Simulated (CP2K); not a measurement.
# BSi2H7O (SMILES B[SiH2]O[SiH3]): AM1

Aim: the vertical electron affinity of BSi2H7O at AM1, from 2 runs. 

The calculation is run with CP2K 2026.2.

4 further runs of the same task are left out: 2 that didn't finish, 2 set aside as unsound or not needed.

## Step 1: The structure to begin with

BSi2H7O has 11 atoms, charge 0, and is taken as a singlet. As SMILES, `B[SiH2]O[SiH3]`. The shape is that of a GFN2-xTB optimisation. This is one conformer, not always the lowest.

Bond lengths: B1–Si2 1.954 Å, Si2–O3 1.635 Å, O3–Si4 1.611 Å, B1–H5 1.170 Å, B1–H6 1.170 Å, Si2–H7 1.477 Å, Si2–H8 1.475 Å, Si4–H9 1.462 Å, Si4–H10 1.465 Å, Si4–H11 1.462 Å. Some angles: B1–Si2–O3 111.8°, Si2–O3–Si4 170.3°, B1–Si2–H7 115.0°, B1–Si2–H8 116.4°, O3–Si2–H7 103.9°, O3–Si2–H8 102.4°, Si2–B1–H5 120.4°, Si2–B1–H6 122.9°, O3–Si4–H9 106.3°, O3–Si4–H10 108.0°.

## Step 2: Energy and gradient at AM1

mol.inp

```
&GLOBAL
 PROJECT mol
 RUN_TYPE ENERGY_FORCE
 PRINT_LEVEL MEDIUM
&END

&FORCE_EVAL
 METHOD Quickstep
 &DFT
  &QS
   METHOD AM1
   EPS_DEFAULT 1.0E-10
   &SE
    &COULOMB
     CUTOFF [angstrom] 50
     RC_RANGE [angstrom] 0
    &END
    &EXCHANGE
     CUTOFF [angstrom] 50
     RC_RANGE [angstrom] 0
    &END
   &END
  &END
  &POISSON
   PERIODIC NONE
   POISSON_SOLVER ANALYTIC
  &END
  &SCF
   SCF_GUESS ATOMIC
   EPS_SCF 1.0E-06
   MAX_SCF 150
   ADDED_MOS 2
   &DIAGONALIZATION
    ALGORITHM STANDARD
   &END
   &MIXING
    METHOD DIRECT_P_MIXING
    ALPHA 0.4
   &END
  &END
  &PRINT
   &MOMENTS
    PERIODIC F
    REFERENCE COM
    MAX_MOMENT 1
   &END
   &MO ON
    ENERGIES T
    OCCUPATION_NUMBERS T
    NDIGITS 6
    &EACH
     QS_SCF 0
    &END
    ADD_LAST NUMERIC
   &END
   &HIRSHFELD OFF
   &END
  &END
 &END
 &SUBSYS
  &CELL
   ABC 19.5 21.9 19.9
   PERIODIC NONE
  &END
  &COORD
   UNIT bohr
   B     -0.6157295     4.2044894     0.2262947
   Si    -1.1019560     1.1405631    -1.7767772
   O     -0.0850944    -1.3716388    -0.2942870
   Si     1.2797792    -3.5365846     1.3544423
   H     -1.4605315     6.1314999    -0.4546681
   H      0.5260998     4.2344983     2.1195924
   H      0.2736512     1.0903720    -4.2047918
   H     -3.7380483     0.4561232    -2.3711339
   H     -0.7397522    -4.9400275     2.6132078
   H      2.9424925    -2.2971133     3.1875900
   H      2.7190891    -5.1121816    -0.3994314
  &END
  &TOPOLOGY
   &CENTER_COORDINATES
   &END
  &END
 &END
 &PRINT
  &FORCES ON
  &END
 &END
&END
```

The run is started by

```
$ OMP_NUM_THREADS=1 cp2k.psmp mol.inp > mol.out
```

Log:

```text
CP2K| version string:                                       CP2K version 2026.2
[...]
 GLOBAL| Method name                                                        CP2K
[...]
 GLOBAL| Run type                                                   ENERGY_FORCE
[...]
                             - Atoms:                                         11
[...]
                             - Spherical basis functions:                     23
[...]
 Number of electrons:                                                         24
[...]
     1 P_Mix/Diag. 0.40E+00    0.0     0.78676862       -18.8221711562 -1.88E+01
[...]
    17 DIIS/Diag.  0.23E-06    0.0     0.00000058       -23.9929942684 -1.42E-11
  *** SCF run converged in    17 steps ***
  Core-core repulsion energy [eV]:                           1296.55937906176950
  Core Hamiltonian energy [eV]:                             -1002.58935630216513
  Two-electron integral energy [eV]:                        -1893.70519932791990
  Electronic energy [eV]:                                   -1949.44195596612485
  Total energy [eV]:                                         -652.88257690435557
  Atomic reference energy [eV]:                               651.27845339154840
  Heat of formation [kcal/mol]:                               -36.99196992623015
[...]
 SE_DIPOLE| Moment [Debye]         -0.12696261      -0.50750863      -0.14369577
 SE_DIPOLE| Derivative [a.u.]       0.00000000       0.00000000       0.00000000
 ENERGY| Total FORCE_EVAL ( QS ) energy [hartree]            -23.992994268355844
 FORCES| Atomic forces [hartree/bohr]
 FORCES|   Atom     x               y               z               |f|
 FORCES|      1 -7.91196177E-03 -3.50282355E-02 -2.86649606E-02   4.59484101E-02
 FORCES|      2 -1.73723764E-02  5.75090514E-02 -2.12253182E-02   6.37150264E-02
 FORCES|      3 -1.31528257E-02  6.85585099E-03 -9.97446047E-03   1.78742658E-02
 FORCES|      4  3.25956744E-02 -5.10784582E-02  3.98679239E-02   7.25323254E-02
 FORCES|      5 -5.38095237E-03  1.47188626E-02 -3.39380958E-03   1.60348841E-02
 FORCES|      6  7.32320392E-03 -2.02922452E-04  1.28125419E-02   1.47591234E-02
 FORCES|      7 -2.17343473E-03  7.96991678E-03  3.36258883E-03   8.91910285E-03
 FORCES|      8  1.15225671E-03  8.85423519E-03  1.16594005E-03   9.00469836E-03
 FORCES|      9  4.54212186E-03 -2.48504213E-03  1.43391211E-03   5.37237464E-03
 FORCES|     10 -1.45372379E-04 -5.12199151E-03  4.22821926E-05   5.12422852E-03
 FORCES|     11  5.23666495E-04 -1.99126718E-03  4.57335998E-03   5.01547536E-03
 FORCES| Sum    -3.46944695E-17  7.07767178E-16 -5.55111512E-17
 FORCES| Total atomic force                                       7.10787994E-16
[...]
```

Run time: 0.32 s. Hardware: 1 thread of Arm Neoverse V1, shared host.

## Step 3: The doublet anion at the same level

qs.inp

```
&GLOBAL
   PROJECT qs
   RUN_TYPE ENERGY_FORCE
   PRINT_LEVEL MEDIUM
&END GLOBAL
&FORCE_EVAL
   METHOD QUICKSTEP
   &DFT
      CHARGE -1
      MULTIPLICITY 2
      UKS T
      # Quickstep
      &QS
         METHOD AM1
         EPS_DEFAULT 1.0E-10
         &SE
            &COULOMB
               CUTOFF [angstrom] 50
               RC_RANGE [angstrom] 0
            &END COULOMB
            &EXCHANGE
               CUTOFF [angstrom] 50
               RC_RANGE [angstrom] 0
            &END EXCHANGE
         &END SE
      &END QS
      &POISSON
         PERIODIC NONE
         POISSON_SOLVER ANALYTIC
      &END POISSON
      &SCF
         SCF_GUESS ATOMIC
         EPS_SCF 1.0E-06
         MAX_SCF 150
         ADDED_MOS 2
         &DIAGONALIZATION
            ALGORITHM STANDARD
         &END DIAGONALIZATION
         &MIXING
            METHOD DIRECT_P_MIXING
            ALPHA 0.4
         &END MIXING
      &END SCF
      &PRINT
         &MOMENTS
            PERIODIC F
            REFERENCE COM
            MAX_MOMENT 1
         &END MOMENTS
         &MO ON
            ENERGIES T
            OCCUPATION_NUMBERS T
            NDIGITS 6
            &EACH
               QS_SCF 0
            &END EACH
            ADD_LAST NUMERIC
         &END MO
         &HIRSHFELD OFF
         &END HIRSHFELD
      &END PRINT
   &END DFT
   &SUBSYS
      # vacuum box
      &CELL
         ABC 19.5 21.9 19.9
         PERIODIC NONE
      &END CELL
      &COORD
         UNIT bohr
         B     -0.6157295     4.2044894     0.2262947
         Si    -1.1019560     1.1405631    -1.7767772
         O     -0.0850944    -1.3716388    -0.2942870
         Si     1.2797792    -3.5365846     1.3544423
         H     -1.4605315     6.1314999    -0.4546681
         H      0.5260998     4.2344983     2.1195924
         H      0.2736512     1.0903720    -4.2047918
         H     -3.7380483     0.4561232    -2.3711339
         H     -0.7397522    -4.9400275     2.6132078
         H      2.9424925    -2.2971133     3.1875900
         H      2.7190891    -5.1121816    -0.3994314
      &END COORD
      &TOPOLOGY
         &CENTER_COORDINATES
         &END CENTER_COORDINATES
      &END TOPOLOGY
   &END SUBSYS
   &PRINT
      &FORCES ON
      &END FORCES
   &END PRINT
&END FORCE_EVAL
```

The run is started by

```
$ OMP_NUM_THREADS=1 cp2k.psmp -i qs.inp -o qs.out
```

Log:

```text
CP2K| version string:                                       CP2K version 2026.2
[...]
 GLOBAL| Method name                                                        CP2K
[...]
 GLOBAL| Run type                                                   ENERGY_FORCE
[...]
                             - Atoms:                                         11
[...]
                             - Spherical basis functions:                     23
[...]
 Number of electrons:                                                         13
[...]
     1 P_Mix/Diag. 0.40E+00    0.0     0.39218818       -19.0018974805 -1.90E+01
[...]
    31 DIIS/Diag.  0.16E-06    0.0     0.00000067       -23.9793680917  3.84E-13
  *** SCF run converged in    31 steps ***
  Core-core repulsion energy [eV]:                           1296.55937906176950
  Core Hamiltonian energy [eV]:                             -1016.59851903718732
  Two-electron integral energy [eV]:                        -1864.94529960899490
  Electronic energy [eV]:                                   -1949.07116884168477
  Total energy [eV]:                                         -652.51178977991526
  Atomic reference energy [eV]:                               651.27845339154840
  Heat of formation [kcal/mol]:                               -28.44141503016424
[...]
 SE_DIPOLE| Moment [Debye]         -0.22541845      -0.59016926      -0.47905092
 SE_DIPOLE| Derivative [a.u.]       0.00000000       0.00000000       0.00000000
 ENERGY| Total FORCE_EVAL ( QS ) energy [hartree]            -23.979368091665236
 FORCES| Atomic forces [hartree/bohr]
 FORCES|   Atom     x               y               z               |f|
 FORCES|      1 -9.06532072E-03 -4.70950293E-02 -3.50554682E-02   5.94054516E-02
 FORCES|      2 -2.29397353E-02  7.58092546E-02 -2.61908114E-02   8.34220183E-02
 FORCES|      3 -1.09944573E-02 -3.82699167E-03 -6.19935851E-03   1.31892381E-02
 FORCES|      4  3.00113223E-02 -4.58018688E-02  3.60432196E-02   6.55561159E-02
 FORCES|      5 -7.05497189E-03  2.22656649E-02  2.52138264E-04   2.33579972E-02
 FORCES|      6  9.47088445E-03  6.18390784E-03  1.56804062E-02   1.93342573E-02
 FORCES|      7  1.11865558E-03  6.92498454E-03 -2.45952914E-04   7.01906646E-03
 FORCES|      8 -4.03719013E-03  9.75111138E-03 -8.48757313E-04   1.05878924E-02
 FORCES|      9  3.56480317E-03 -8.66565049E-03  6.13016930E-03   1.11973343E-02
 FORCES|     10  4.76951011E-03 -6.83493577E-03  5.71709837E-03   1.01069178E-02
 FORCES|     11  5.15649969E-03 -8.71044717E-03  4.71731659E-03   1.11675626E-02
 FORCES| Sum     3.33066907E-16  1.73472348E-17  5.55111512E-17
 FORCES| Total atomic force                                       3.38106461E-16
[...]
```

It took 0.35 s on 1 thread of Arm Neoverse V1, shared host.

## Step 4: Results

Level: AM1.

| quantity | value |
| --- | --- |
| singlet BSi2H7O: total energy | -23.99299 Eh |
| singlet BSi2H7O: dipole moment | 0.54 D |
| singlet BSi2H7O: HOMO energy | -9.97 eV |
| singlet BSi2H7O: LUMO energy | 0.54 eV |
| singlet BSi2H7O: HOMO–LUMO gap | 10.51 eV |
| singlet BSi2H7O: heat of formation at this unrelaxed shape | -37.0 kcal/mol |
| singlet BSi2H7O: largest force on an atom | 3.730 eV/Å |
| doublet anion: total energy | -23.97937 Eh |
| doublet anion: HOMO energy (highest over α and β) | -0.16 eV |
| doublet anion: LUMO energy (lowest over α and β) | 5.30 eV |
| doublet anion: heat of formation at this unrelaxed shape | -28.4 kcal/mol |
| doublet anion: largest force on an atom | 4.290 eV/Å |
| vertical electron affinity (to the doublet anion) | -0.371 eV |

In words: The anion lies 0.37 eV (35.8 kJ/mol) above the neutral: the electron isn't bound at this level. The largest force (singlet BSi2H7O) is 3.73 eV/Å: the shape isn't a stationary point for this species at this level.
